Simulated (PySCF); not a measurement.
**Ta2Se: structure of the singlet**

Aim: relax Ta2Se as a singlet from a hand-made linear geometry, check by its vibrations whether the end is a minimum, and collect its spectrum and constants.

Method: PBE0, basis Se def2-TZVP, Ta def2-TZVP with ECP60, scalar-relativistic core potentials, no spin–orbit coupling, density fitting; program: PySCF 2.14.0.

### 1 Where the work starts

3 atoms, charge 0, spin multiplicity 1.

Bond lengths: Se1–Ta2 2.620 Å, Se1–Ta3 2.620 Å. Angles: Ta2–Se1–Ta3 180.0°.

Coordinates in bohr (charge 0 multiplicity 1):
```
Se    0.0000    0.0000    0.0000
Ta    0.0000    0.0000    4.9511
Ta    0.0000    0.0000   -4.9511
```

### 2 Relaxing the singlet from the linear start

One driver script runs all steps and calls PySCF; scf.py shows how it sets up the SCF of each step. The optimiser is the driver's own. Before each start the driver seeks the lowest SCF state from one or more starting densities and follows internal instabilities, so scf.py alone need not reach the same state.

The program finds D∞h symmetry in the start, which this walk keeps.

The input, scf.py:

```python
from pyscf import gto, scf, dft
mol = gto.M(atom='''
Se     0.000000     0.000000     0.000000
Ta     0.000000     0.000000     2.620000
Ta     0.000000     0.000000    -2.620000''',
    basis={'Se': 'def2-TZVP', 'Ta': 'def2-TZVP'},
    ecp={'Ta': 'def2-TZVP'},
    charge=0, spin=0)
mf = dft.RKS(mol, xc='PBE0')
mf.grids.atom_grid = (50, 194)
aux = {'Se': 'def2-universal-JKFIT', 'Ta': 'def2-universal-JKFIT'}
mf = mf.density_fit(auxbasis=aux)
mf.kernel()
```

The optimiser's trace:

| step | energy (Eh) | change (kJ/mol) | largest symmetric gradient (Eh/bohr) |
| --- | --- | --- | --- |
| 0 | -2514.936462 | 0.00 | 0.06495 |
| 1 | -2514.968561 | -84.28 | 0.04996 |
| 2 | -2514.984021 | -124.87 | 0.03540 |
| 3 | -2514.988102 | -135.58 | 0.01021 |
| 4 | -2514.988601 | -136.89 | 0.00172 |
| 5 | -2514.988614 | -136.93 | 0.00011 |
| 6 | -2514.988614 | -136.93 | 0.00000 |

The walk ran for 21 s (4 threads, shared host).

Positions (Å) and forces (eV/Å) along the way:

```
step 0
Se   0.000   0.000   0.000   0.000   0.000   0.000
Ta   0.000   0.000   2.620   0.000   0.000  -3.340
Ta   0.000   0.000  -2.620   0.000   0.000   3.340
step 1
Se   0.000   0.000   0.000   0.000   0.000   0.000
Ta   0.000   0.000   2.475   0.000   0.000  -2.569
Ta   0.000   0.000  -2.475   0.000   0.000   2.569
step 3
Se   0.000   0.000   0.000   0.000   0.000   0.000
Ta   0.000   0.000   2.318   0.000   0.000  -0.525
Ta   0.000   0.000  -2.318   0.000   0.000   0.525
step 6
Se   0.000   0.000   0.000   0.000   0.000   0.003
Ta   0.000   0.000   2.291   0.000   0.000  -0.002
Ta   0.000   0.000  -2.291   0.000   0.000  -0.002
```

It settles in D∞h symmetry, 136.9 kJ/mol below the start, after 6 steps: Se–Ta 2.291 Å (×2); Ta–Se–Ta 180.0°.

### 3 Hessian and properties

The point is checked on the finer grid, and tightened if its gradient asks for it. The Hessian and the dipole derivatives come from central differences of analytic gradients, with steps of 0.01 bohr.

Changes to scf.py since step 2:

```diff
@@ -4,2 +4,2 @@
-Ta     0.000000     0.000000     2.620000
-Ta     0.000000     0.000000    -2.620000''',
+Ta    -0.000000     0.000000     2.291471
+Ta     0.000000    -0.000000    -2.291471''',
@@ -10 +10 @@
-mf.grids.atom_grid = (50, 194)
+mf.grids.atom_grid = (75, 302)
```

The driver hands on the density of the step before, so the log starts near convergence.

SCF at the final geometry:

```text
init E= -2514.98873459444
  HOMO = -0.166066049999596  LUMO = -0.097145997269285  gap/eV = 1.87541
cycle= 1 E= -2514.98873459434  delta_E= 9.6e-11  |g|= 1.88e-05  |ddm|= 2.53e-05
  HOMO = -0.166066172171689  LUMO = -0.0971454497754541  gap/eV = 1.87543
cycle= 2 E= -2514.98873459265  delta_E= 1.69e-09  |g|= 7.48e-05  |ddm|= 7.68e-05
  HOMO = -0.166066289167888  LUMO = -0.0971458286768069  gap/eV = 1.87542
cycle= 3 E= -2514.9887345937  delta_E= -1.04e-09  |g|= 4.78e-05  |ddm|= 8.75e-05
  HOMO = -0.166066337476924  LUMO = -0.0971460591052141  gap/eV = 1.87542
cycle= 4 E= -2514.98873459445  delta_E= -7.58e-10  |g|= 1.34e-06  |ddm|= 3.83e-05
  HOMO = -0.166066217017698  LUMO = -0.0971459463490299  gap/eV = 1.87542
cycle= 5 E= -2514.98873459446  delta_E= -5e-12  |g|= 9.36e-08  |ddm|= 1.43e-06
  HOMO = -0.166066244595412  LUMO = -0.097145973688919  gap/eV = 1.87542
Extra cycle  E= -2514.98873459445  delta_E= 6.37e-12  |g|= 1.24e-07  |ddm|= 3.38e-07
converged SCF energy = -2514.98873459445
```

The whole step took 23 s.

Geometry: D∞h; Se–Ta 2.291 Å (×2); Ta–Se–Ta 180.0°.

Harmonic modes (main isotopes):

```csv
symmetry,ω (cm⁻¹),IR (km/mol),μ (u)
πu,64,3.3,88.89
σg+,179,0.0,180.95
σu+,396,91.1,88.89
```

Every mode is real; the point is a minimum.

Properties at this point:

* Dipole moment: 0.00 D
* Highest occupied level: -4.52 eV
* Lowest empty level: -2.64 eV
* Rotational constants: 0.008871 cm⁻¹
* Zero-point energy: 4.2 kJ/mol
* Principal polarisabilities: 144.8, 144.8, 349.7 bohr³
* Atomisation energy without zero-point energy: 364 kJ/mol
* Principal traceless quadrupole moments about the centre of mass: -6.54, -6.54, 13.09 D Å
* Entropy at 298.15 K and 1 bar: 321.2 J/(mol K)
* Heat capacity Cp at 298.15 K: 59.6 J/(mol K)
* Enthalpy at 298.15 K above 0 K: 15.30 kJ/mol
* Rotational symmetry number: 2

Charges (e) and bond orders:

```csv
atom,Mulliken,Löwdin,polar tensor,Mayer order to Se1
Se1,-0.05,0.19,0.60,–
"Ta2,3",0.03,-0.10,-0.30,1.71
```

Mulliken populations on Se1: s 7.82, p 15.97, d 10.25, f 0.01.

### 4 Stability of the closed shell

At the lowest minimum the closed shell is tested against spin polarisation, on the (50, 194) grid. It is unstable: an open-shell solution lies lower. That solution was not followed to a minimum here.

### 5 Results

| quantity | value |
| --- | --- |
| minimum | singlet, D∞h (closed shell, unstable towards spin polarisation) |
| geometry | Se–Ta 2.291 Å (×2); Ta–Se–Ta 180.0° |
| wavenumbers (cm⁻¹) | 64 (πu), 179 (σg+), 396 (σu+) |
| dipole moment | 0.00 D |
| highest occupied, lowest empty level | -4.52, -2.64 eV |
| polar-tensor charge of Se1 | +0.60 e |
| zero-point energy | 4.2 kJ/mol |

The linear start keeps its D∞h symmetry and ends in a minimum. In the infrared the band at 396 cm⁻¹ (σu+) leads. Se1 has a polar-tensor charge of +0.6 e (a dipole derivative, not a static charge), yet symmetry cancels the bond dipoles. Other starts or spin states, not run here, may lie lower. The soft modes, below some 90 cm⁻¹, carry numerical noise of tens of cm⁻¹, and the entropy with them. Spin polarisation would lower this closed shell, so its numbers describe a constrained state. With an element this heavy the missing spin–orbit coupling can shift these numbers.

The search up to here took 54 s.
